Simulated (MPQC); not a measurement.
**KLi (Lithium Potassium): levels of theory compared**

Aim: a comparison of 6 runs (HF/3-21G, PBE0/def2-SVP, B3LYP/6-31G*, SVWN5/def2-TZVP, MP2/def2-SVP, MP2/pcseg-2) of KLi (Lithium Potassium). 

Program for the calculation: MPQC 2.3.1.

6 further runs of the same task are left out: 2 that didn't finish, 4 set aside as unsound or not needed.

## 1. Starting point

The species is KLi (2 atoms), meant as a singlet with charge 0. SMILES: `[Li][K]`. The bond length is the measured one.

Bond lengths: Li1–K2 3.270 Å.

## 2. Energy and forces at HF/3-21G (run 1)

run.in

```
% KLi
molecule<Molecule>: (
   symmetry = c1
   unit = bohr
   { atoms geometry } = {
      Li [ 0.00000000     0.00000000     0.00000000 ]
      K  [ 0.00000000     0.00000000     6.17940443 ]
   }
)
basis<GaussianBasisSet>: (
   name = "3-21G"
   molecule = $:molecule
   basisdir = "."
   puream = yes
)
mpqc: (
   checkpoint = no
   savestate = no
   restart = no
   do_energy = yes
   do_gradient = yes
   optimize = no
   mole<CLHF>: (
      molecule = $:molecule
      basis = $:basis
      total_charge = 0
      memory = 1000000000
      print_evals = yes
      maxiter = 120
      value_accuracy = 1e-08
      guess_wavefunction<CLHF>: (
         molecule = $:molecule
         total_charge = 0
         memory = 1000000000
         value_accuracy = 1e-3
         basis<GaussianBasisSet>: (
            name = "3-21G"
            molecule = $:molecule
         )
      )
   )
)
```

The basis set 3-21G is read from a file made from the Basis Set Exchange's data (not shown).

Command:

```
$ mpqc -o run.out run.in
```

Standard output:

```text
MPQC: Massively Parallel Quantum Chemistry
[...]
      CLSCF::init: total charge = 0
[...]
      nbasis = 26
[...]
      iter     1 energy = -598.1102968664 delta = 3.42403e-01
[...]
  LUMO is    12   A =   0.000553
  total scf energy = -603.5321934679
[...]
Value of the MolecularEnergy: -603.5321934679
  Gradient of the MolecularEnergy:
      1   -0.0000000000
      2    0.0000000000
      3    0.0049915993
      4    0.0000000000
      5   -0.0000000000
      6   -0.0049915993
  Function Parameters:
    value_accuracy    = 2.609808e-09 (1.000000e-08) (computed)
    gradient_accuracy = 2.609808e-07 (1.000000e-06) (computed)
    hessian_accuracy  = 0.000000e+00 (1.000000e-04)
[...]
      symmetry = c1
[...]
```

Wall time 0.18 s (1 thread of Arm Neoverse V1, shared host).

## 3. Energy and forces at PBE0/def2-SVP (run 2)

mol.in

```
% emacs should use -*- KeyVal -*- mode
molecule<Molecule>: (
    symmetry = c1
    unit = angstrom
    { atoms geometry } = {
        Li [ 0.000000     0.000000     0.000000 ]
        K  [ 0.000000     0.000000     3.270000 ]
    }
)
basis<GaussianBasisSet>: (
    name = "def2-SVP"
    molecule = $:molecule
    basisdir = "."
    puream = yes
)
mpqc: (
    checkpoint = no
    savestate = no
    restart = no
    do_energy = yes
    do_gradient = yes
    optimize = no
    mole<CLKS>: (
        molecule = $:molecule
        basis = $:basis
        total_charge = 0
        memory = 1000000000
        print_evals = yes
        maxiter = 120
        value_accuracy = 1e-08
        functional<SumDenFunctional>: (
            a0 = 0.25
            coefs = [ 0.75 1 ]
            funcs: [ <PBEXFunctional>: () <PBECFunctional>: () ]
        )
        integrator<RadialAngularIntegrator>: ( grid = xfine )
        guess_wavefunction<CLHF>: (
            molecule = $:molecule
            total_charge = 0
            memory = 1000000000
            value_accuracy = 1e-3
            basis<GaussianBasisSet>: (
                name = "STO-2G"
                molecule = $:molecule
            )
        )
    )
)
```

The basis set def2-SVP is read from a file made from the Basis Set Exchange's data (not shown).

Command:

```
$ mpqc -o mol.out mol.in
```

Standard output:

```text
MPQC: Massively Parallel Quantum Chemistry
[...]
      CLSCF::init: total charge = 0
[...]
      nbasis = 18
[...]
      iter     1 energy = -584.2102933988 delta = 5.13340e-01
[...]
  WARNING: BeckeIntegrationWeight usually uses the atomic maximum
           probability radius, however this is not available for
[...]
  Integrated electron density error = 0.000025244446
  iter     1 energy = -607.0844272686 delta = 3.19880e-01
[...]
  Integrated electron density error = 0.000000004135
  iter    16 energy = -607.1447381214 delta = 9.07931e-06
  Integrated electron density error = 0.000000004135
  iter    17 energy = -607.1447381220 delta = 2.72808e-06
  Integrated electron density error = 0.000000004136
  iter    18 energy = -607.1447381219 delta = 5.38263e-07
[...]
  LUMO is    12   A =  -0.045984
  total scf energy = -607.1447381219
[...]
  Integrated electron density error = 0.000000010719
  Total Gradient:
[...]
Value of the MolecularEnergy: -607.1447381219
  Gradient of the MolecularEnergy:
      1   -0.0000000004
      2   -0.0000000004
      3    0.0031915168
      4    0.0000000004
      5    0.0000000004
      6   -0.0031915168
  Closed Shell Kohn-Sham (CLKS) Parameters:
    Function Parameters:
      value_accuracy    = 7.424974e-09 (1.000000e-08) (computed)
      gradient_accuracy = 7.424974e-07 (1.000000e-06) (computed)
      hessian_accuracy  = 0.000000e+00 (1.000000e-04)
[...]
        symmetry = c1
[...]
```

Wall time 8.4 s (1 thread of Arm Neoverse V1, shared host).

Runs 3 to 5 aren't shown in full; the table further down has their settings and results.

## 4. Energy and forces at MP2/pcseg-2 (run 6)

run.in

```
molecule<Molecule>: (
    symmetry = c1
    unit = angstrom
    { atoms geometry } = {
        Li [ 0.000000 0.000000 0.000000 ]
        K  [ 0.000000 0.000000 3.270000 ]
    }
)
basis<GaussianBasisSet>: (
    name = "pcseg-2"
    molecule = $:molecule
    basisdir = "."
    puream = yes
)
mpqc: (
    checkpoint = no
    savestate = no
    restart = no
    do_energy = yes
    do_gradient = yes
    optimize = no
    mole<MBPT2>: (
        molecule = $:molecule
        basis = $:basis
        memory = 1000000000
        method = mp
        nfzc = 5
        reference<CLHF>: (
            molecule = $:molecule
            basis = $:basis
            total_charge = 0
            memory = 1000000000
            print_evals = yes
            maxiter = 120
            value_accuracy = 1e-08
            guess_wavefunction<CLHF>: (
                molecule = $:molecule
                total_charge = 0
                memory = 1000000000
                value_accuracy = 1e-3
                basis<GaussianBasisSet>: (
                    name = "STO-3G"
                    molecule = $:molecule
                )
            )
        )
    )
)
```

The basis set pcseg-2 is read from a file made from the Basis Set Exchange's data (not shown).

Command:

```
$ mpqc -o run.out run.in
```

Standard output:

```text
MPQC: Massively Parallel Quantum Chemistry
[...]
      CLSCF::init: total charge = 0
[...]
      nbasis = 18
[...]
      iter     1 energy = -599.9491741033 delta = 5.14530e-01
[...]
  LUMO is    12   A =   0.005357
  total scf energy = -606.5800816213
[...]
  MP2 correlation energy [au]:         -0.181156673593
  MP2 energy [au]:                   -606.761238294895
[...]
Value of the MolecularEnergy: -606.7612382949
  Gradient of the MolecularEnergy:
      1   -0.0000000000
      2    0.0000000000
      3    0.0014978201
      4    0.0000000000
      5   -0.0000000000
      6   -0.0014978201
[...]
        symmetry = c1
[...]
```

Wall time 5.1 s (1 thread of Arm Neoverse V1, shared host); peak memory 0.14 GiB.

## 5. All runs side by side

| run | level | starting guess | integration grid | energy (Eh) | HOMO energy (eV) | LUMO energy (eV) | HOMO–LUMO gap (eV) | wall time |
| --- | --- | --- | --- | --- | --- | --- | --- | --- |
| 1 | HF/3-21G | 3-21G | – | -603.532193 | -4.14 | 0.02 | 4.15 | 0.18 s |
| 2 | PBE0/def2-SVP | STO-2G | xfine | -607.144738 | -3.30 | -1.25 | 2.05 | 8.4 s |
| 3 | B3LYP/6-31G* (spherical functions) | STO-2G | xfine | -607.403943 | -3.23 | -1.40 | 1.82 | 9.6 s |
| 4 | SVWN5/def2-TZVP | STO-3G | xfine | -605.551896 | -2.93 | -1.75 | 1.17 | 4.8 s |
| 5 | MP2/def2-SVP | 3-21G | – | -606.565876 | -4.15 | 0.07 | 4.22 | 0.69 s |
| 6 | MP2/pcseg-2 | STO-3G | – | -606.761238 | -4.20 | 0.15 | 4.34 | 5.1 s |

## 6. Outcome

```
                                          quantity          value
                               run 6: total energy  -606.76124 Eh
        run 6: HOMO energy (Hartree–Fock orbitals)       -4.20 eV
        run 6: LUMO energy (Hartree–Fock orbitals)        0.15 eV
      run 6: HOMO–LUMO gap (Hartree–Fock orbitals)        4.34 eV
run 6: correlation energy (5 core orbitals frozen)     -181.2 mEh
                   run 6: largest force on an atom     0.077 eV/Å
```

**Reading.** Over runs 1, 2, 3, 4 the HOMO–LUMO gap runs from 1.17 eV (SVWN5/def2-TZVP) to 4.15 eV (HF/3-21G). The two ends differ in method and basis. Totals of different functionals can't be ranked against each other. All runs together took 29 s, the longest 9.6 s.
